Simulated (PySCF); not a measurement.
**AlH2SCl3 (SMILES [SH2]->[Al]([Cl])([Cl])[Cl]) at CAM-B3LYP/cc-pVDZ**

What is the vertical ionisation energy of AlH2SCl3 at CAM-B3LYP/cc-pVDZ? The job is set up through a Python script.

The calculation is run with PySCF 2.14.0.

## 1. Starting point

The species is AlH2SCl3 (7 atoms), meant as a singlet with charge 0. As SMILES, `[SH2]->[Al]([Cl])([Cl])[Cl]`. Geometry: a GFN2-xTB relaxation, a rough one for these elements and not checked as a minimum.

Bond lengths: Al1–Cl5 2.041 Å, Al1–Cl6 2.054 Å, Al1–Cl7 2.042 Å, S2–H3 1.331 Å, S2–H4 1.331 Å. Angles: Cl5–Al1–Cl6 117.9°, Cl5–Al1–Cl7 121.3°, Cl6–Al1–Cl7 117.9°, H3–S2–H4 92.7°.

## 2. A single-point energy at CAM-B3LYP/cc-pVDZ

Contents of input.py:

```python
# Al(H2S)Cl3
from pyscf import gto, dft

mol = gto.M(
    atom='''
Al   0.139040  -0.238380  -1.093280
S    0.141810  -0.238100   1.643640
H    0.507200   1.041680   1.673850
H   -1.153690   0.066420   1.668570
Cl   2.166320  -0.190010  -1.327060
Cl  -0.888460   1.533050  -1.249200
Cl  -0.912220  -1.974660  -1.316520
''',
    verbose=4,
    spin=0,
    max_memory=1860,
    basis='cc-pvdz',
)

myscf = dft.RKS(mol, xc='cam-b3lyp')
myscf.grids.level = 0
myscf.conv_tol = 1e-10
myscf.kernel()
if not myscf.converged:
    myscf = myscf.newton().run(myscf.mo_coeff, myscf.mo_occ)

energy = myscf.e_tot
print('Final energy', energy)
```

On the command line:

```bash
$ OMP_NUM_THREADS=1 python input.py
```

The program printed:

```text
PySCF version 2.14.0

[... 75 lines left out ...]
converged SCF energy = -2022.68725031807
Final energy -2022.6872503180718
```

It took 23 s on 1 thread of Arm Neoverse V1, shared host; peak memory 0.26 GiB.

## 3. The doublet cation at the same level

Contents of calc.py:

```python
from pyscf import gto, dft

molecule = gto.Mole()
molecule.atom = '''
Al     0.139040    -0.238380    -1.093280
S      0.141810    -0.238100     1.643640
H      0.507200     1.041680     1.673850
H     -1.153690     0.066420     1.668570
Cl     2.166320    -0.190010    -1.327060
Cl    -0.888460     1.533050    -1.249200
Cl    -0.912220    -1.974660    -1.316520
'''
molecule.max_memory = 1860
molecule.charge = 1
molecule.spin = 1
molecule.verbose = 3
molecule.basis = 'cc-pvdz'
molecule.build()

mf = dft.UKS(molecule, xc='cam-b3lyp')
mf.grids.level = 0
mf.conv_tol = 1e-10
mf.kernel()
if not mf.converged:
    mf = mf.newton().run(mf.mo_coeff, mf.mo_occ)

e_final = mf.e_tot
print('E = %.10f Eh' % e_final)
```

On the command line:

```bash
$ OMP_NUM_THREADS=1 python calc.py
```

The program printed:

```text
WARN: HOMO -0.335935278859116 >= LUMO -0.335935278859115

WARN: HOMO -0.507304466895724 >= LUMO -0.50632860144771

converged SCF energy = -2022.28085523358  <S^2> = 0.75861581  2S+1 = 2.0085973
E = -2022.2808552336 Eh
```

It took 58 s on 1 thread of Arm Neoverse V1, shared host; peak memory 0.26 GiB.

## 4. Results

At CAM-B3LYP/cc-pVDZ:

| quantity | value |
| --- | --- |
| singlet AlH2SCl3: total energy | -2022.68725 Eh |
| singlet AlH2SCl3: dipole moment | 3.50 D |
| singlet AlH2SCl3: HOMO energy | -10.11 eV |
| singlet AlH2SCl3: LUMO energy | 1.02 eV |
| singlet AlH2SCl3: HOMO–LUMO gap | 11.13 eV |
| doublet cation: total energy | -2022.28086 Eh |
| doublet cation: HOMO energy (highest over α and β) | -15.00 eV |
| doublet cation: LUMO energy (lowest over α and β) | -11.98 eV |
| doublet cation: ⟨S²⟩ | 0.759 |
| vertical ionisation energy (to the doublet cation) | 11.059 eV |

**Reading.** The vertical ionisation energy comes to 11.06 eV (1067 kJ/mol). The negative HOMO energy of the first species, 10.11 eV, lies 0.94 eV below that difference. Mulliken charges (singlet AlH2SCl3) run from -0.21 on Cl6 to +0.38 on Al1. Mulliken charges (doublet cation) run from -0.01 on Cl6 to +0.32 on Al1.
